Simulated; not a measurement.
# BaPtO2 (element-swapped structure): how the settings move a single-point run, part 2 of 2

Aim: see which settings change the result for BaPtO2 (element-swapped structure), by how much, and at what cost.

Reference level DFT PBE, plane waves, PAW, scalar-relativistic, no spin polarisation. Earlier steps stand in the parts before.

### 5 Variant: dispersion d3bjatm

Contents of input.yaml:

```yaml
crystal:
  lattice:
    - [1.689316, 2.925979, 0.0]
    - [-1.689316, 2.925979, 0.0]
    - [0.0, -1.950653, 5.621695]
  atoms:
    - { symbol: Pt, position: [0.0, 0.0, 0.0] }
    - { symbol: Ba, position: [0.5, 0.5, 0.5] }
    - { symbol: O, position: [0.2397, 0.2397, 0.7191] }
    - { symbol: O, position: [0.7603, 0.7603, 0.2809] }
  symmetry: { tolerance: 0.0003 }
kpoints:
  mp_grid: { grid: [6, 6, 6], shift: [0, 0, 0] }
magnetization:
  spin_polarized: false
scf:
  occupations: { method: fermi_dirac }
hamiltonian:
  pseudopotentials: { kind: paw }
  xc: pbe
  dispersion: d3bjatm
basis:
  ecutwfc: 420
output:
  forces: true
  stress: true
  eigenvalues: true
  write_density: true
  write_potential: true
  elf: true
  volumetric_format: npy
```

Command:

```console
$ dft run input.yaml --threads 1 --pin off --max-ram 2560MiB --backend cpu --events-out ev --progress --plain --runs-dir out
```

Standard output, shortened:

```text
Warning: crystal.lattice misses the space group found at crystal.symmetry.tolerance 3.0e-4 in a digit that the deck types, which is why this is a warning: making the lattice exact moves one of its numbers by a whole unit of that number's last typed decimal, or more. The operation that it [...]
Warning: RAYON_NUM_THREADS=1 ignored (pool sized by the plan → 1); use --threads N
[...]
Pseudopotentials: kind: paw
Pseudopotential: Pt, paw, valence charge 18, recommended cutoff 420 eV (normal), Pt.paw
Pseudopotential: Ba, paw, valence charge 10, recommended cutoff 420 eV (normal), Ba.paw
Pseudopotential: O, paw, valence charge 6, recommended cutoff 420 eV (normal), O.paw
Functional definition: PBE
[...]
Crystal: 4 atoms, lattice volume = 55.575 Å³
Basis set: ecut = 420 eV, 1093 PW (Γ), exchange–correlation on 48×48×80 points (8 copies of the dense FFT grid, shifted against one another)
Bands: 24, of which v1, the nominal top of the filled ones, is band 20 counted from 1 (19 counted from 0)
Symmetry: 12 space group operations
Space group: R-3m (ITA 166), of the structure as read, at distance tolerance 1.1e-3 Å
k-points: 32 of 216
[...]
SCF iter   1: F=—  HF=-19604.401102 eV  |F-HF|=—  |Δ(HF+E_count)|=         —  Δρ=1.63e-2  dr2=1.28e-1  ethr=1.77e-3  ⟨swp⟩=7.0  Hψ=3787  notcnv=0
[...]
SCF iter   7: F=-19604.380223 eV  HF=-19604.380223 eV  |F-HF|=8.44e-9  |Δ(HF+E_count)|=   3.05e-8  Δρ=7.59e-6  dr2=2.04e-8  ethr=2.50e-10  ⟨swp⟩=11.3  Hψ=6612  notcnv=0
[...]
SCF converged after 7 iterations
Free energy (F): -19604.380223 eV
[...]
E sigma→0 (E₀):  -19604.311736 eV
Entropy (-TS):   -0.136975 eV (-34.244 meV/atom)
Fermi energy:    14.556320 eV
[...]
--- Forces (eV/Å), atoms counted from 1 ---
  atom   1  Pt    -0.00000000    -0.00000000     0.00000000
  atom   2  Ba     0.00000000     0.00000000     0.00000000
  atom   3  O      0.00000000    -0.00000014     4.77346747
  atom   4  O      0.00000000     0.00000014    -4.77346747
[...]
--- Stress (GPa, compression-positive) ---
       37.042587      -0.000000      -0.000000
       -0.000000      37.042587       0.000001
        0.000000       0.000001      16.332862
  P = ⅓ Tr σ = 30.1393 GPa (301.393 kbar)
--- Band table (eV; the first three rows and the last of 32) ---
[... band rows left out ...]
[...]
```

It took 3 s on 1 thread of Arm Neoverse V2, shared host; peak memory 0.35 GiB.

The energy moves by -310.3 meV/atom, nearly all of it the dispersion term itself (-310.3 meV/atom); that offset belongs to the model and is no gain or loss of stability; the pressure goes from 33.4 to 30.1 GPa.

### 6 Variant: xc rpbe, ecutrho_ratio 9

Contents of input.yaml:

```yaml
crystal:
  lattice:
    - [1.689316, 2.925979, 0.0]
    - [-1.689316, 2.925979, 0.0]
    - [0.0, -1.950653, 5.621695]
  atoms:
    - { symbol: Pt, position: [0.0, 0.0, 0.0] }
    - { symbol: Ba, position: [0.5, 0.5, 0.5] }
    - { symbol: O, position: [0.2397, 0.2397, 0.7191] }
    - { symbol: O, position: [0.7603, 0.7603, 0.2809] }
  symmetry: { tolerance: 0.0003 }
kpoints:
  mp_grid: { grid: [6, 6, 6], shift: [0, 0, 0] }
magnetization:
  spin_polarized: false
scf:
  occupations: { method: fermi_dirac }
hamiltonian:
  pseudopotentials: { kind: paw }
  xc: rpbe
basis:
  ecutwfc: 420
  ecutrho_ratio: 9
output:
  forces: true
  stress: true
  eigenvalues: true
  write_density: true
  write_potential: true
  elf: true
  volumetric_format: npy
```

Command:

```console
$ dft run input.yaml --threads 1 --pin off --max-ram 2560MiB --backend cpu --events-out ev --progress --plain --runs-dir out
```

Standard output, shortened:

```text
Warning: crystal.lattice misses the space group found at crystal.symmetry.tolerance 3.0e-4 in a digit that the deck types, which is why this is a warning: making the lattice exact moves one of its numbers by a whole unit of that number's last typed decimal, or more. The operation that it [...]
Warning: RAYON_NUM_THREADS=1 ignored (pool sized by the plan → 1); use --threads N
[...]
[... 4 set-up lines as earlier in the session ...]
Functional definition: RPBE
[...]
Crystal: 4 atoms, lattice volume = 55.575 Å³
Basis set: ecut = 420 eV, 1093 PW (Γ), exchange–correlation on 72×72×120 points (8 copies of the dense FFT grid, shifted against one another)
Bands: 24, of which v1, the nominal top of the filled ones, is band 20 counted from 1 (19 counted from 0)
[... 2 set-up lines as earlier in the session ...]
k-points: 32 of 216
[...]
SCF iter   1: F=—  HF=-19629.749624 eV  |F-HF|=—  |Δ(HF+E_count)|=         —  Δρ=1.68e-2  dr2=1.47e-1  ethr=1.77e-3  ⟨swp⟩=7.0  Hψ=3796  notcnv=0
[...]
SCF iter   7: F=-19629.729434 eV  HF=-19629.729434 eV  |F-HF|=2.94e-8  |Δ(HF+E_count)|=   3.54e-7  Δρ=1.05e-5  dr2=4.33e-8  ethr=2.50e-10  ⟨swp⟩=9.7  Hψ=6500  notcnv=0
[...]
SCF converged after 7 iterations
Free energy (F): -19629.729434 eV
[...]
E sigma→0 (E₀):  -19629.660865 eV
Entropy (-TS):   -0.137138 eV (-34.285 meV/atom)
Fermi energy:    14.678497 eV
[...]
--- Forces (eV/Å), atoms counted from 1 ---
  atom   1  Pt     0.00000000     0.00000000     0.00000000
  atom   2  Ba    -0.00000000     0.00000000     0.00000000
  atom   3  O      0.00000000    -0.00000014     4.78921234
  atom   4  O      0.00000000     0.00000014    -4.78921234
[...]
--- Stress (GPa, compression-positive) ---
       44.430067       0.000000       0.000000
        0.000000      44.430067       0.000001
       -0.000000       0.000001      23.790153
  P = ⅓ Tr σ = 37.5501 GPa (375.501 kbar)
--- Band table (eV; the first three rows and the last of 32) ---
[... band rows left out ...]
[...]
```

Run time: 3.2 s. Hardware: 1 thread of Arm Neoverse V2, shared host; peak memory 0.41 GiB.

A change of functional puts the total energy on another scale; the pressure goes from 33.4 to 37.6 GPa. The numerical grids changed too.

### 7 Side by side

This closing draws on all 2 parts.

```
                                                                            run     ending                                          energy change  pressure (GPa)  gap (eV)  force (eV/Å)  cycles   time
                                                                      reference  converged                                                      0            33.4      0.00          4.77       7  2.1 s
                                             1: n_extra_bands 32, chi_scale 0.0  converged                                           0.0 meV/atom            33.4      0.00          4.77      10  4.1 s
2: hubbard.sites [{species: Pt, l: d, u_eff: 4.0}], hubbard.double_counting fll  converged  +402.2 meV/atom (U changed: no physical gain or loss)            33.5      0.00          4.51      10  4.5 s
                                                          3: dispersion d3bjatm  converged       -310.3 meV/atom (offset of the dispersion model)            30.1      0.00          4.77       7    3 s
                                                    4: xc rpbe, ecutrho_ratio 9  converged                                         not comparable            37.6      0.00          4.79       7  3.2 s
```

Times don't compare one to one where runs were asked for different outputs or read a saved state (see the inputs); cycles may leave out searches for a lower state.

Residual by cycle in the longest SCF loop of each run; runs are numbered as in the table. The quantity is the density residual dr2, in eV.

```
cycle  reference    run 1    run 2    run 3    run 4
    1      0.128     57.8     24.6    0.128    0.147
    2     0.0389     22.7      6.7   0.0389   0.0426
    3    0.00218     2.16     1.41  0.00218  0.00207
    4     1.3e-4    0.135    0.355   1.3e-4   1.7e-4
    5     2.3e-5   0.0322   0.0459   2.3e-5   3.5e-5
    6     8.9e-7  0.00186  0.00477   8.9e-7   2.4e-6
    7     2.0e-8   1.8e-4   2.2e-4   2.0e-8   4.3e-8
    8          -   2.0e-5   5.6e-6        -        -
    9          -   4.6e-7   3.6e-7        -        -
   10          -   2.2e-8   2.9e-8        -        -
```

What this shows: «n_extra_bands 32, chi_scale 0.0» leaves the energy as it was. A changed U is a change of model: its shifts are not errors of convergence. The structure is not at rest: the sound run finds 33 GPa, so these are no properties of the relaxed crystal. 

The reference is no final answer either: it is run without spin, though an odd electron count or open d shells could carry moments; its mesh is coarse for a cell with so small a gap or none; the structure is made up and not relaxed.
